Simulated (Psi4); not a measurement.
# OMP2/cc-pVDZ (density fitting for correlation) run of C2F4O (trifluoroacetyl fluoride)

Aim: the energy change on altering one bond length of C2F4O (trifluoroacetyl fluoride) at OMP2/cc-pVDZ (density fitting for correlation), from 2 runs. 

Program for the calculation: Psi4 1.11.

1 further run of the same task is left out (set aside as unsound or not needed).

## Step 1: Starting point

C2F4O has 7 atoms, charge 0, and is taken as a singlet. SMILES: `O=C(F)C(F)(F)F`. The shape is that of a PBE0-D4/def2-TZVP optimisation.

Bond lengths: O1–C2 1.172 Å, C2–F3 1.326 Å, C2–C4 1.542 Å, C4–F5 1.330 Å, C4–F6 1.330 Å, C4–F7 1.318 Å. Angles: O1–C2–F3 124.0°, O1–C2–C4 126.4°, F3–C2–C4 109.5°, C2–C4–F5 109.8°, C2–C4–F6 109.8°, C2–C4–F7 110.2°, F5–C4–F6 108.7°, F5–C4–F7 109.1°, F6–C4–F7 109.1°.

## Step 2: The energy at OMP2/cc-pVDZ (density fitting for correlation)

Input file job.py:

```python
import psi4

psi4.set_memory(2200000000)
psi4.set_num_threads(1)
psi4.set_output_file('c2f4o.out', False)

molecule = psi4.geometry("""
O
C 1 1.172007
F 2 1.325825 1 124.03639
C 2 1.54187 1 126.444 3 179.97826
F 4 1.329569 2 109.82491 1 120.48043
F 4 1.329637 5 108.69957 2 -120.14246
F 4 1.318381 5 109.13886 6 -118.93529
units angstrom
symmetry c1
no_reorient
no_com
""")

psi4.set_options({
    'reference': 'rhf',
    'puream': True,
    'e_convergence': 1e-09,
    'd_convergence': 1e-08,
    'scf_type': 'pk',
    'num_frozen_docc': 7,
})

energy_value = psi4.energy("omp2/cc-pVDZ", molecule=molecule)
print(f'total energy {energy_value:.8f} hartree = {energy_value * 27.211386:.5f} eV')
```

Command:

```sh
$ python job.py
```

c2f4o.out (excerpt; [...] marks lines left out):

```text
[...]
  Running in c1 symmetry.
[...]
  Nuclear repulsion =  336.982293346171559
[...]
  Multiplicity = 1
[...]
  Nalpha       = 28
  Nbeta        = 28
[...]
    Number of basis functions: 98
[...]
   @RHF iter   1:  -548.19362068325881   -6.17303e-01   7.15022e-03 ADIIS/DIIS
[...]
   @RHF iter  13:  -548.38566349725181   -2.27374e-13   3.50147e-09 DIIS
[...]
    Orbital Energies [Eh]
    ---------------------
    Doubly Occupied:
       1A    -26.382237     2A    -26.382218     3A    -26.381611
       4A    -26.380351     5A    -20.637825     6A    -11.558647
       7A    -11.477320     8A     -1.782309     9A     -1.711755
      10A     -1.682207    11A     -1.681183    12A     -1.488242
      13A     -1.067320    14A     -0.938119    15A     -0.873783
      16A     -0.868250    17A     -0.860426    18A     -0.771067
      19A     -0.764566    20A     -0.745204    21A     -0.736781
      22A     -0.733819    23A     -0.699673    24A     -0.698139
      25A     -0.681601    26A     -0.641115    27A     -0.585194
      28A     -0.534443
[...]
  @RHF Final Energy:  -548.38566349725181
   => Energetics <=
    Nuclear Repulsion Energy =            336.9822933461715593
    One-Electron Energy =               -1431.2450985583893726
    Two-Electron Energy =                 545.8771417149658873
    Total Energy =                       -548.3856634972518123
[...]
 Multipole Moments:
 ------------------------------------------------------------------------------------
     Multipole            Electronic (a.u.)      Nuclear  (a.u.)        Total (a.u.)
 ------------------------------------------------------------------------------------
 L = 1.  Multiply by 2.5417464519 to convert [e a0] to [Debye]
 Dipole X            :          0.0000942           -0.0005782           -0.0004840
 Dipole Y            :          0.7666393           -0.7227778            0.0438615
 Dipole Z            :          1.9343773           -1.6645755            0.2698018
 Magnitude           :                                                    0.2733443
[...]
	Warning: cc_lambda option is changed to TRUE
	For this residual convergence, default PCG convergence is:     1.00e-07
[...]
	DF-MP2 Total Energy (a.u.)         :  -549.55713510039743
[...]
	DF-MP2 Total Energy (a.u.)         :  -549.57529954572487
[...]
	DF-OMP2 Total Energy (a.u.)        :  -549.57529954571839
[...]
```

Standard output:

```text
total energy -549.57529955 hartree = -14954.70561 eV
```

Wall time 69 s (1 thread of AMD EPYC 7R43 (Zen 3), shared host); peak memory 0.37 GiB.

## Step 3: The distorted shape, same level

Input file input.inp:

```
memory 2200 mb

molecule {
  0 1
  O      1.31788744    -2.87180356     1.50261951
  C     -0.51930430    -1.74163396     0.99997126
  F     -2.83576838    -2.50300461     1.57578970
  C     -0.65315360     0.80942072    -0.40143074
  F     -2.00625420     0.55699111    -2.50337311
  F     -1.75388127     2.52856127     1.06361723
  F      2.32578043     1.82092120    -1.17127115
  units au
  symmetry c1
  no_reorient
  no_com
}

set basis cc-pVDZ
set reference rhf
set puream true
set e_convergence 1e-09
set d_convergence 1e-08
set scf_type pk
set num_frozen_docc 7

energy("omp2")
```

Command:

```sh
$ psi4 -n 1 input.inp input.out
```

input.out (excerpt; [...] marks lines left out):

```text
[...]
  Running in c1 symmetry.
[...]
  Nuclear repulsion =  323.089074132988173
[...]
  Multiplicity = 1
[...]
  Nalpha       = 28
  Nbeta        = 28
[...]
    Number of basis functions: 98
[...]
   @RHF iter   1:  -548.05030184289399   -1.02728e+00   7.89363e-03 DIIS/ADIIS
[...]
   @RHF iter  14:  -548.30562053463711   -2.38742e-12   5.74756e-09 DIIS
[...]
    Orbital Energies [Eh]
    ---------------------
    Doubly Occupied:
       1A    -26.417314     2A    -26.417295     3A    -26.399462
       4A    -26.317308     5A    -20.650676     6A    -11.594203
       7A    -11.498657     8A     -1.778753     9A     -1.728051
      10A     -1.706775    11A     -1.548591    12A     -1.499612
      13A     -1.082691    14A     -0.937919    15A     -0.874941
      16A     -0.865426    17A     -0.833977    18A     -0.783992
      19A     -0.772384    20A     -0.762975    21A     -0.745381
      22A     -0.720342    23A     -0.688985    24A     -0.635523
      25A     -0.633053    26A     -0.615569    27A     -0.595881
      28A     -0.548113
[...]
  @RHF Final Energy:  -548.30562053463711
   => Energetics <=
    Nuclear Repulsion Energy =            323.0890741329881735
    One-Electron Energy =               -1403.4816849286353317
    Two-Electron Energy =                 532.0869902610101008
    Total Energy =                       -548.3056205346371144
[...]
 Multipole Moments:
 ------------------------------------------------------------------------------------
     Multipole            Electronic (a.u.)      Nuclear  (a.u.)        Total (a.u.)
 ------------------------------------------------------------------------------------
 L = 1.  Multiply by 2.5417464519 to convert [e a0] to [Debye]
 Dipole X            :         34.1113749          -34.9227587           -0.8113838
 Dipole Y            :          6.8580424           -6.9364872           -0.0784448
 Dipole Z            :         -6.1956612            6.2950632            0.0994020
 Magnitude           :                                                    0.8212052
[...]
	Warning: cc_lambda option is changed to TRUE
	For this residual convergence, default PCG convergence is:     1.00e-07
[...]
	DF-MP2 Total Energy (a.u.)         :  -549.50025811682133
[...]
	DF-MP2 Total Energy (a.u.)         :  -549.52260711329336
[...]
	DF-OMP2 Total Energy (a.u.)        :  -549.52260711323720
[...]
```

It took 77 s on 1 thread of AMD EPYC 7R43 (Zen 3), shared host; peak memory 0.39 GiB.

## Step 4: Outcome

Level: OMP2/cc-pVDZ (density fitting for correlation), 7 core orbitals frozen.

```
                                                         quantity          value
                                        first shape: total energy  -549.57530 Eh
                 first shape: HOMO energy (Hartree–Fock orbitals)      -14.54 eV
                 first shape: LUMO energy (Hartree–Fock orbitals)        2.95 eV
               first shape: HOMO–LUMO gap (Hartree–Fock orbitals)       17.49 eV
         first shape: correlation energy (7 core orbitals frozen)    -1189.6 mEh
                                    distorted shape: total energy  -549.52261 Eh
             distorted shape: HOMO energy (Hartree–Fock orbitals)      -14.91 eV
             distorted shape: LUMO energy (Hartree–Fock orbitals)        2.49 eV
           distorted shape: HOMO–LUMO gap (Hartree–Fock orbitals)       17.41 eV
     distorted shape: correlation energy (7 core orbitals frozen)    -1217.0 mEh
energy change with the C4–F7 bond stretched from 1.318 to 1.714 Å       1.434 eV
```

What this shows: With the C4–F7 bond stretched from 1.318 to 1.714 Å the energy rises by 1.43 eV (33 kcal/mol). The first shape isn't relaxed at this level, so the change isn't measured from a minimum.
